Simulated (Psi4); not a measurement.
# CH7GaSi (SMILES [CH3][GaH][SiH3]), step by step

Wanted: a series of 15 runs (M06-2X/def2-SVP, UM06-2X/def2-SVP) of CH7GaSi and its partners. 

The results are computed with Psi4 1.11.

**1. The molecule**

CH7GaSi has 10 atoms, charge 0, and is taken as a singlet. As SMILES, `[CH3][GaH][SiH3]`. Geometry: relaxed at PBE0-D4/def2-TZVP.

Bond lengths: C1–Ga2 1.971 Å, Ga2–Si3 2.419 Å, C1–H4 1.090 Å, C1–H5 1.094 Å, C1–H6 1.093 Å, Ga2–H7 1.578 Å, Si3–H8 1.492 Å, Si3–H9 1.489 Å, Si3–H10 1.492 Å. Some angles: C1–Ga2–Si3 120.8°, C1–Ga2–H7 118.1°, Si3–Ga2–H7 121.0°, Ga2–C1–H4 113.1°, Ga2–C1–H5 109.2°, Ga2–C1–H6 110.1°, Ga2–Si3–H8 110.2°, Ga2–Si3–H9 114.2°, Ga2–Si3–H10 110.2°, H4–C1–H5 108.5°.

**2. A single-point energy at M06-2X/def2-SVP (density fitting) (run 1)**

Input file job.inp:

```
memory 1600 MB

molecule mol {
  0 1
  C
  Ga 1 R2
  Si 2 R3 1 A3
  H 1 R4 2 A4 3 D4
  H 1 R5 4 A5 2 D5
  H 1 R6 4 A6 5 D6
  H 2 R7 1 A7 4 D7
  H 3 R8 2 A8 7 D8
  H 3 R9 8 A9 2 D9
  H 3 R10 9 A10 8 D10

  R2 = 1.971329
  R3 = 2.418938
  A3 = 120.81586
  R4 = 1.090013
  A4 = 113.13032
  D4 = 6.07986
  R5 = 1.09446
  A5 = 108.48557
  D5 = 121.2633
  R6 = 1.093396
  A6 = 108.98032
  D6 = 115.95913
  R7 = 1.577949
  A7 = 118.14396
  D7 = -174.35894
  R8 = 1.492403
  A8 = 110.18468
  D8 = -121.43833
  R9 = 1.488928
  A9 = 107.61984
  D9 = -125.05241
  R10 = 1.492338
  A10 = 107.61854
  D10 = 114.73276
  symmetry c1
}


energy_value, wavefunction = energy("m06-2x/def2-SVP", return_wfn=True)
```

Started as:

```
$ psi4 -i job.inp -o job.out -n 1
```

job.out (excerpt; [...] marks lines left out):

```text
[...]
  Running in c1 symmetry.
[...]
  Nuclear repulsion =  238.583054008222064
[...]
  Multiplicity = 1
[...]
  Nalpha       = 29
  Nbeta        = 29
[...]
    Number of basis functions: 99
[...]
   @DF-RKS iter   1: -2254.52666774071349   -2.44209e+00   2.45530e-02 ADIIS/DIIS
[...]
   @DF-RKS iter   9: -2256.21989264969034   -9.67420e-08   5.68512e-07 DIIS
[...]
    Orbital Energies [Eh]
    ---------------------
    Doubly Occupied:
       1A   -374.694390     2A    -66.992617     3A    -46.606019
       4A    -41.376178     5A    -41.372820     6A    -41.372339
       7A    -10.532757     8A     -5.755424     9A     -5.536754
      10A     -4.035156    11A     -4.025346    12A     -4.023999
      13A     -3.848721    14A     -3.848579    15A     -3.848447
      16A     -0.998684    17A     -0.994645    18A     -0.993594
      19A     -0.988278    20A     -0.986747    21A     -0.761117
      22A     -0.602688    23A     -0.473874    24A     -0.460073
      25A     -0.458804    26A     -0.398511    27A     -0.397896
      28A     -0.339230    29A     -0.305182
[...]
  @DF-RKS Final Energy: -2256.21989264969034
   => Energetics <=
    Nuclear Repulsion Energy =            238.5830540082220637
    One-Electron Energy =               -3616.4586536609522227
    Two-Electron Energy =                1170.8380415885865204
    DFT Exchange-Correlation Energy =     -49.1823345855464567
    Empirical Dispersion Energy =           0.0000000000000000
    VV10 Nonlocal Energy =                  0.0000000000000000
    Total Energy =                      -2256.2198926496903368
[...]
 Multipole Moments:
 ------------------------------------------------------------------------------------
     Multipole            Electronic (a.u.)      Nuclear  (a.u.)        Total (a.u.)
 ------------------------------------------------------------------------------------
 L = 1.  Multiply by 2.5417464519 to convert [e a0] to [Debye]
 Dipole X            :         -0.0319155            0.0331776            0.0012622
 Dipole Y            :          6.0219149           -5.8575841            0.1643308
 Dipole Z            :          1.3621378           -1.7153464           -0.3532086
 Magnitude           :                                                    0.3895671
[...]
```

Wall time 18 s (1 thread of AMD EPYC 7R43 (Zen 3), shared host); peak memory 0.82 GiB.

**3. The distorted shape: a single-point energy at M06-2X/def2-SVP (density fitting) (run 2)**

Input file run.py:

```python
import psi4

psi4.set_memory('1600 MB')
psi4.set_num_threads(1)
psi4.core.set_output_file('psi4.out', False)

molecule = psi4.geometry("""
0 1
C     -0.943618     1.543368    -0.581302
Ga     0.741182     0.808568     0.131198
Si     0.966382    -1.556032     0.588598
H     -1.744618     0.805868    -0.632502
H     -0.767318     1.934668    -1.588102
H     -1.274518     2.385768     0.032198
H      1.759600     1.654600     0.346000
H      0.710682    -2.346932    -0.650902
H      2.304682    -1.951632     1.107598
H     -0.052018    -1.985832     1.591198
units angstrom
symmetry c1
""")

energy_value = psi4.energy("m06-2x/def2-SVP", molecule=molecule)
print('E =', round(energy_value, 9))
for k, v in sorted(psi4.core.scalar_variables().items()):
    print(f'{k:45s} {v:18.10f}')
```

Started as:

```
$ python run.py
```

psi4.out (excerpt; [...] marks lines left out):

```text
[...]
  Running in c1 symmetry.
[...]
  Nuclear repulsion =  240.644879869337160
[...]
  Multiplicity = 1
[...]
  Nalpha       = 29
  Nbeta        = 29
[...]
    Number of basis functions: 99
[...]
   @DF-RKS iter   1: -2254.53086579376077   -2.31787e+00   2.44711e-02 DIIS/ADIIS
[...]
   @DF-RKS iter   9: -2256.19738914291020   -1.05410e-07   6.04679e-07 DIIS
[...]
    Orbital Energies [Eh]
    ---------------------
    Doubly Occupied:
       1A   -374.689692     2A    -66.988266     3A    -46.603647
       4A    -41.373547     5A    -41.370133     6A    -41.369655
       7A    -10.528828     8A     -5.754109     9A     -5.532476
      10A     -4.033108    11A     -4.024807    12A     -4.022341
      13A     -3.844473    14A     -3.844346    15A     -3.844100
      16A     -0.998709    17A     -0.992787    18A     -0.991845
      19A     -0.989750    20A     -0.985504    21A     -0.758029
      22A     -0.600010    23A     -0.493743    24A     -0.457427
      25A     -0.455900    26A     -0.395989    27A     -0.394529
      28A     -0.344397    29A     -0.302875
[...]
  @DF-RKS Final Energy: -2256.19738914291020
   => Energetics <=
    Nuclear Repulsion Energy =            240.6448798693371600
    One-Electron Energy =               -3620.6071732210039045
    Two-Electron Energy =                1172.9690737305515995
    DFT Exchange-Correlation Energy =     -49.2041695217951158
    Empirical Dispersion Energy =           0.0000000000000000
    VV10 Nonlocal Energy =                  0.0000000000000000
    Total Energy =                      -2256.1973891429097421
[...]
 Multipole Moments:
 ------------------------------------------------------------------------------------
     Multipole            Electronic (a.u.)      Nuclear  (a.u.)        Total (a.u.)
 ------------------------------------------------------------------------------------
 L = 1.  Multiply by 2.5417464519 to convert [e a0] to [Debye]
 Dipole X            :          3.8847982           -3.9746693           -0.0898712
 Dipole Y            :          5.3045601           -4.8703723            0.4341878
 Dipole Z            :          0.5557373           -0.6595765           -0.1038392
 Magnitude           :                                                    0.4553883
[...]
```

On the terminal:

```text
E = -2256.197389143
CURRENT ENERGY                                  -2256.1973891429
CURRENT REFERENCE ENERGY                        -2256.1973891429
DD SOLVATION ENERGY                                 0.0000000000
DFT FUNCTIONAL TOTAL ENERGY                     -2256.1973891429
DFT TOTAL ENERGY                                -2256.1973891429
DFT VV10 ENERGY                                     0.0000000000
DFT XC ENERGY                                     -49.2041695218
GRID ELECTRONS ALPHA                               28.9999895868
GRID ELECTRONS BETA                                28.9999895868
GRID ELECTRONS TOTAL                               57.9999791735
NUCLEAR REPULSION ENERGY                          240.6448798693
ONE-ELECTRON ENERGY                             -3620.6071732210
PCM POLARIZATION ENERGY                             0.0000000000
PE ENERGY                                           0.0000000000
SCF ITERATION ENERGY                            -2256.1973891429
SCF ITERATIONS                                      9.0000000000
SCF TOTAL ENERGY                                -2256.1973891429
TWO-ELECTRON ENERGY                              1172.9690737306
XC GRID RADIAL POINTS                              75.0000000000
XC GRID SPHERICAL POINTS                          302.0000000000
XC GRID TOTAL POINTS                           216504.0000000000
```

Wall time 17 s (1 thread of AMD EPYC 7R43 (Zen 3), shared host); peak memory 0.81 GiB.

Runs 3 to 14 aren't shown in full; the table further down has their settings and results.

(Part 1 of 2 ends here.)
